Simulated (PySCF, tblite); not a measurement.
# C4H7BrGeO3: geometry, infrared bands and NMR shifts

Wanted: the infrared bands and NMR shifts of C4H7BrGeO3 (`O=C1OC[C@@H]([CH2][GeH2][Br])O1`), by calculation.

Programs: tblite 0.8.0 and PySCF 2.14.0, with density-fitted response routines of our own. Each step states its level of theory. These are calculated values for one molecule in the gas phase, unless marked as measured. Atoms are numbered from 0 throughout.

## 1. The starting structure

16 atoms, charge 0, multiplicity 1; geometry from: force field or distance geometry start.

Bonds of the start (Å): O0–C1 1.27, C1–O2 1.38, O2–C3 1.41, C3–C4 1.49, C4–C5 1.54, C5–Ge6 1.95, Ge6–Br7 2.34, C4–O8 1.43, O8–C1 1.40, C3–H9 1.13, C3–H10 1.10, C4–H11 1.09, C5–H12 1.13, C5–H13 1.09, Ge6–H14 1.56, Ge6–H15 1.53.

## 2. Geometry optimisation with GFN2-xTB

The job: settings as JSON, then the geometry in Å.

```
{"job": {"kind": "relax", "xc": "GFN2-xTB", "basis": "xTB"}, "charge": 0, "multiplicity": 1}
O     -0.971400     2.895100     0.620500
C     -1.103700     1.633000     0.712800
O     -2.253900     0.911100     0.474900
C     -1.869400    -0.371600     0.042300
C     -0.407300    -0.471100     0.329300
C      0.436800    -0.276500    -0.939100
Ge     2.273100    -0.439100    -0.293700
Br     2.252200     0.342200     1.909000
O     -0.126900     0.702700     1.092700
H     -2.385400    -1.183200     0.638300
H     -2.100700    -0.477700    -1.029800
H     -0.091900    -1.395400     0.815300
H      0.246300     0.777700    -1.288800
H      0.212000    -1.007800    -1.714500
H      2.605700    -1.959700    -0.224900
H      3.277000     0.329400    -1.155700
```

The run is started by

```sh
OMP_NUM_THREADS=1 python probes_run.py task.json out
```

The driver reads the jobs from task.json and runs them one after another.

The program printed:

```text
step      E/eV     max force
  0    -826.45613    6.600
  1    -826.82293    7.416
  2    -827.08004    1.652
  3    -827.16795    1.172
  4    -827.35697    1.165
  5    -827.40673    1.056
  6    -827.50614    0.613
  7    -827.57039    0.659
  8    -827.61321    0.468
  9    -827.63451    0.340
 10    -827.65522    0.381
 11    -827.67601    0.345
 12    -827.69649    0.392
 13    -827.71391    0.317
 14    -827.72785    0.257
 15    -827.73846    0.273
 16    -827.74771    0.236
 17    -827.75665    0.220
 18    -827.76506    0.214
 19    -827.77212    0.213
 20    -827.77756    0.225
 21    -827.78203    0.212
 22    -827.78590    0.183
 23    -827.78922    0.190
 24    -827.79182    0.201
 25    -827.79363    0.129
 26    -827.79508    0.122
 27    -827.79640    0.113
 28    -827.79789    0.098
 29    -827.79910    0.102
 30    -827.80064    0.080
 31    -827.80188    0.072
 32    -827.80285    0.068
 33    -827.80358    0.068
 34    -827.80440    0.068
 35    -827.80535    0.068
 36    -827.80633    0.074
 37    -827.80719    0.079
 38    -827.80802    0.082
 39    -827.80896    0.089
 40    -827.81006    0.097
 41    -827.81127    0.112
 42    -827.81264    0.126
 43    -827.81441    0.123
 44    -827.81666    0.108
 45    -827.81872    0.106
 46    -827.81991    0.068
 47    -827.82051    0.055
 48    -827.82090    0.048
 49    -827.82129    0.053
 50    -827.82172    0.049
 51    -827.82217    0.064
 52    -827.82269    0.074
 53    -827.82335    0.071
 54    -827.82426    0.069
 55    -827.82535    0.086
 56    -827.82666    0.105
 57    -827.82760    0.151
 58    -827.82964    0.109
 59    -827.83186    0.118
 60    -827.83518    0.156
 61    -827.83731    0.145
 62    -827.83927    0.176
 63    -827.84090    0.204
 64    -827.84287    0.097
 65    -827.84430    0.089
 66    -827.84691    0.090
 67    -827.84846    0.099
 68    -827.85057    0.158
 69    -827.85207    0.177
 70    -827.85448    0.218
 71    -827.85831    0.201
 72    -827.86174    0.135
 73    -827.86416    0.122
 74    -827.86652    0.157
 75    -827.86919    0.159
 76    -827.87319    0.275
 77    -827.87836    0.203
 78    -827.88648    0.191
 79    -827.89003    0.193
 80    -827.89689    0.297
 81    -827.90327    0.288
 82    -827.91105    0.238
 83    -827.92185    0.281
 84    -827.93104    0.270
 85    -827.93901    0.283
 86    -827.94593    0.246
 87    -827.95566    0.258
 88    -827.96191    0.334
 89    -827.97092    0.274
 90    -827.98071    0.305
 91    -827.98981    0.321
 92    -827.99729    0.303
 93    -828.00655    0.249
 94    -828.01336    0.267
 95    -828.01927    0.271
 96    -828.02347    0.157
 97    -828.02964    0.197
 98    -828.03369    0.320
 99    -828.03887    0.233
100    -828.04196    0.215
101    -828.04451    0.127
102    -828.04737    0.102
103    -828.04896    0.095
104    -828.05008    0.090
105    -828.05103    0.081
106    -828.05202    0.086
107    -828.05295    0.074
108    -828.05368    0.049
109    -828.05414    0.034
110    -828.05428    0.024
111    -828.05435    0.017
112    -828.05440    0.018
113    -828.05448    0.022
114    -828.05456    0.018
115    -828.05460    0.011
116    -828.05461    0.009
```

Along the way: (not every step is listed)

```tsv
step	energy from step 0 (eV)	largest force (eV/Å)
0	0.0000	6.6002
1	-0.3668	7.4162
2	-0.6239	1.6521
3	-0.7118	1.1716
4	-0.9008	1.1651
5	-0.9506	1.0562
6	-1.0500	0.6127
7	-1.1143	0.6591
8	-1.1571	0.4678
18	-1.3089	0.2145
28	-1.3418	0.0976
38	-1.3519	0.0821
48	-1.3648	0.0477
58	-1.3735	0.1091
68	-1.3944	0.1582
78	-1.4303	0.1914
88	-1.5058	0.3339
98	-1.5776	0.3198
108	-1.5975	0.0494
111	-1.5982	0.0173
112	-1.5983	0.0179
113	-1.5983	0.0219
114	-1.5984	0.0184
115	-1.5985	0.0114
116	-1.5985	0.0088
```

Distances of close pairs at the start and the end, largest changes first:

```tsv
bond	before (Å)	after (Å)	change (Å)
O0–C1	1.272	1.184	-0.089
Ge6–Br7	2.337	2.271	-0.066
C1–O8	1.401	1.347	-0.054
C3–C4	1.493	1.541	+0.048
C5–Ge6	1.953	1.996	+0.043
Ge6–H14	1.558	1.517	-0.042
C1–O2	1.379	1.341	-0.038
C3–H9	1.131	1.094	-0.038
```

The end geometry stands in the next job.

## 3. Vibrational analysis with GFN2-xTB

The job: settings as JSON, then the geometry in Å.

```
{"job": {"kind": "ir", "xc": "GFN2-xTB", "basis": "xTB"}, "charge": 0, "multiplicity": 1}
O     -1.006293     2.980017     0.715118
C     -1.091271     1.813222     0.536056
O     -2.173542     1.184927     0.054926
C     -1.953494    -0.210617    -0.018203
C     -0.469306    -0.375108     0.362474
C      0.452732    -0.777455    -0.774604
Ge     2.309519    -0.250002    -0.265038
Br     2.752636    -1.290731     1.703993
O     -0.099407     0.935076     0.779471
H     -2.627444    -0.713711     0.681267
H     -2.167031    -0.548442    -1.035909
H     -0.338259    -1.046148     1.218969
H      0.174230    -0.249401    -1.686969
H      0.377288    -1.848765    -0.964596
H      3.311841    -0.812576    -1.254332
H      2.540199     1.218657    -0.064031
```

The program printed:

```text
mode    cm-1     km/mol
  1      26.6      5.07
  2      44.3      7.02
  3      62.0      4.90
  4     111.4      4.47
  5     154.6      1.49
  6     193.2      6.54
  7     280.1      2.47
  8     303.2      8.18
  9     414.1     24.00
 10     457.9     26.21
 11     506.4     12.31
 12     573.8     14.06
 13     617.0      9.42
 14     667.9    186.42
 15     672.0    163.74
 16     703.4     53.46
 17     714.1     12.12
 18     802.0    171.36
 19     810.1    192.18
 20     891.7      3.51
 21     946.8      4.39
 22     996.6     40.45
 23    1040.1      3.72
 24    1073.8    493.61
 25    1092.2    125.29
 26    1107.0    160.60
 27    1138.5      1.97
 28    1171.3     15.53
 29    1195.3      8.12
 30    1256.8     26.30
 31    1288.9     41.21
 32    1323.9      7.54
 33    1441.9      4.50
 34    1472.4      4.25
 35    1863.2    741.47
 36    1882.7    217.22
 37    1999.4    292.91
 38    2927.9     17.42
 39    2952.2     14.22
 40    2969.9      9.73
 41    2972.7     36.52
 42    2979.6     10.83
```

Which atoms move in the most intense modes:

```tsv
cm⁻¹	km/mol	atoms
668	186.4	H14 43 %, O0 12 %
672	163.7	O0 18 %, H14 18 %, C4 15 %, H15 11 %
802	171.4	H13 22 %, C5 19 %, H12 18 %
810	192.2	H15 49 %, H14 46 %
1074	493.6	C1 40 %, O2 18 %, O8 14 %
1863	741.5	C1 62 %, O0 36 %
1883	217.2	H14 90 %
1999	292.9	H15 91 %
```

## 4. NMR shieldings: PBE0/pcSseg-1

The job, as its differences from that of step 3:

```diff
@@ -1,2 +1,2 @@
-{"job": {"kind": "ir", "xc": "GFN2-xTB", "basis": "xTB"}, "charge": 0, "multiplicity": 1}
+{"job": {"kind": "nmr", "xc": "PBE0", "basis": "pcSseg-1"}, "charge": 0, "multiplicity": 1}
 O     -1.006293     2.980017     0.715118
```

Method: GIAO PBE0/pcSseg-1 NMR shielding, non-relativistic, gas phase.

The program printed:

```text
coarse grid: 68312 points
cycle   1  E = -5031.7720267791  dE = -2.080e-01  |g| = 1.485e+00  |ddm| = 3.875e+00
cycle   2  E = -5031.3844609215  dE =  3.876e-01  |g| = 1.987e+00  |ddm| = 1.827e+00
cycle   3  E = -5031.9725231739  dE = -5.881e-01  |g| = 4.887e-01  |ddm| = 1.360e+00
cycle   4  E = -5032.0100878431  dE = -3.756e-02  |g| = 1.642e-01  |ddm| = 3.481e-01
cycle   5  E = -5032.0140379499  dE = -3.950e-03  |g| = 3.404e-02  |ddm| = 9.918e-02
cycle   6  E = -5032.0141922951  dE = -1.543e-04  |g| = 9.761e-03  |ddm| = 2.146e-02
cycle   7  E = -5032.0142042271  dE = -1.193e-05  |g| = 2.321e-03  |ddm| = 6.999e-03
cycle   8  E = -5032.0142049493  dE = -7.222e-07  |g| = 6.519e-04  |ddm| = 1.945e-03
final grid: 142176 points
cycle   9  E = -5032.0141954048  dE =  3.325e-08  |g| = 1.046e-03  |ddm| = 2.119e-03
cycle  10  E = -5032.0141950063  dE =  3.985e-07  |g| = 1.841e-03  |ddm| = 1.857e-03
cycle  11  E = -5032.0141955951  dE = -5.888e-07  |g| = 1.492e-04  |ddm| = 1.137e-03
cycle  12  E = -5032.0141955989  dE = -3.741e-09  |g| = 2.644e-05  |ddm| = 1.176e-04
cycle  13  E = -5032.0141955990  dE = -1.155e-10  |g| = 7.318e-06  |ddm| = 2.157e-05
converged SCF energy = -5032.0141955990

GIAO shielding tensors (ppm)
atom      isotropic    diamagn.    paramagn.     s11        s22        s33       span
  0 O       37.202     396.415    -359.213   -126.482    -77.788    315.877    442.359
  1 C       29.332     248.567    -219.235    -59.918     26.460    121.453    181.371
  2 O      187.550     395.834    -208.284     50.536    187.678    324.435    273.898
  3 C      113.538     247.673    -134.135     88.441    102.780    149.394     60.954
  4 C      114.015     248.721    -134.706     82.262    100.857    158.926     76.664
  5 C      154.605     252.257     -97.651    134.959    158.667    170.190     35.230
  6 Ge    1381.688    2752.793   -1371.105   1258.021   1363.601   1523.440    265.419
  7 Br    2871.330    3124.174    -252.845   2762.622   2911.738   2939.628    177.006
  8 O      156.909     403.505    -246.595     38.202    164.005    268.521    230.320
  9 H       26.972      28.781      -1.809     22.845     25.897     32.174      9.330
 10 H       27.535      29.802      -2.267     23.541     27.517     31.545      8.004
 11 H       26.634      31.705      -5.071     22.002     28.232     29.669      7.667
 12 H       30.356      32.105      -1.749     25.532     29.248     36.287     10.755
 13 H       30.098      30.743      -0.645     25.168     28.561     36.565     11.397
 14 H       26.349      26.920      -0.571     18.461     21.702     38.884     20.423
 15 H       25.956      27.739      -1.784     19.453     21.058     37.355     17.903
```

Wall time 1.8 min (1 thread of Arm Neoverse N1, shared host); peak memory 1.1 GiB.

The references, computed at this level on geometries of the same kind, shield at (ppm): 1H TMS 31.72, 13C TMS 186.9, 17O H2O 336.1, 73Ge GeMe4 1331, 79Br HBr 2622. Their shielding less the atom's gives the shift. The references are single molecules in the gas phase, so shifts against H2O, NH3, PH3, H3PO4 or CFCl3 are not on the usual liquid scales and can be off by tens of ppm.

```tsv
atoms	environment	σ (ppm)	δ (ppm)
C1	carbonate carbon	29.3	157.6
C3	sp3 CH2 bonded to O	113.5	73.4
C4	sp3 CH bonded to O	114.0	72.9
C5	sp3 CH2 bonded to Ge	154.6	32.3
H15	hydrogen on a germanium bonded to C, Br	25.96	5.76
H14	hydrogen on a germanium bonded to C, Br	26.35	5.37
H11	hydrogen on an sp3 CH bonded to O	26.63	5.08
H9	hydrogen on an sp3 CH2 bonded to O	26.97	4.74
H10	hydrogen on an sp3 CH2 bonded to O	27.53	4.18
H13	hydrogen on an sp3 CH2 bonded to Ge	30.10	1.62
H12	hydrogen on an sp3 CH2 bonded to Ge	30.36	1.36
O0	carbonate carbonyl oxygen	37.2	298.9
O8	carbonate alkoxy oxygen	156.9	179.2
O2	carbonate alkoxy oxygen	187.5	148.5
Ge6	germanium bonded to C, Br, 2 H	1382	-51
Br7	bromine bonded to Ge	2871	-249
```

The run also stored atomic charges by several schemes (e):

```tsv
atoms	Mulliken	IAO	Hirshfeld	ESP fit
O0	-0.39	-0.45	-0.28	-0.57
C1	0.71	0.66	0.25	0.98
O2	-0.45	-0.34	-0.11	-0.49
C3	0.16	-0.08	0.01	0.32
C4	-0.08	0.07	0.04	0.01
C5	-0.45	-0.51	-0.16	-0.27
Ge6	0.54	0.63	0.34	0.17
Br7	-0.37	-0.27	-0.13	-0.15
O8	-0.46	-0.35	-0.10	-0.43
```

Mayer bond orders: O0–C1 2.06, C1–O2 1.06, O2–C3 0.88, C3–C4 1.01, C4–C5 0.98, C5–Ge6 0.92, Ge6–Br7 0.91, C4–O8 0.86, O8–C1 1.04.

Ring of atoms C1, O2, C3, C4, O8: NICS(0) -7.9, NICS(1) -2.7, NICS(1)zz -3.9 ppm (means of both faces).

## 5. Summary of results

```
                                 quantity                                         value
strongest single infrared mode (GFN2-xTB)                         1863 cm⁻¹, 741 km/mol
             zero-point energy (GFN2-xTB)                                 65.9 kcal/mol
   13C shifts against TMS (PBE0/pcSseg-1)                   157.6, 73.4, 72.9, 32.3 ppm
    1H shifts against TMS (PBE0/pcSseg-1)  5.76, 5.37, 5.08, 4.74, 4.18, 1.62, 1.36 ppm
   17O shifts against H2O (PBE0/pcSseg-1)                       298.9, 179.2, 148.5 ppm
73Ge shifts against GeMe4 (PBE0/pcSseg-1)                                       -51 ppm
  79Br shifts against HBr (PBE0/pcSseg-1)                                      -249 ppm
```

What this shows: The optimisation took 116 steps and gained 1.598 eV; among the close pairs (by a distance rule), O0–C1 changed most, from 1.272 to 1.184 Å. No mode is imaginary among the 42: a minimum at this level. The strongest single mode, at 1863 cm⁻¹, moves mainly C1 and O0. GFN2-xTB is a fitted tight-binding method: band positions and strengths are rough. Its intensities can rank the bands wrongly. At PBE0/pcSseg-1: Shielding is most anisotropic at O0 (span 442 ppm, paramagnetic term -359 ppm). Spin-orbit coupling is left out, which matters for shieldings and couplings at and beside the heavy atoms.
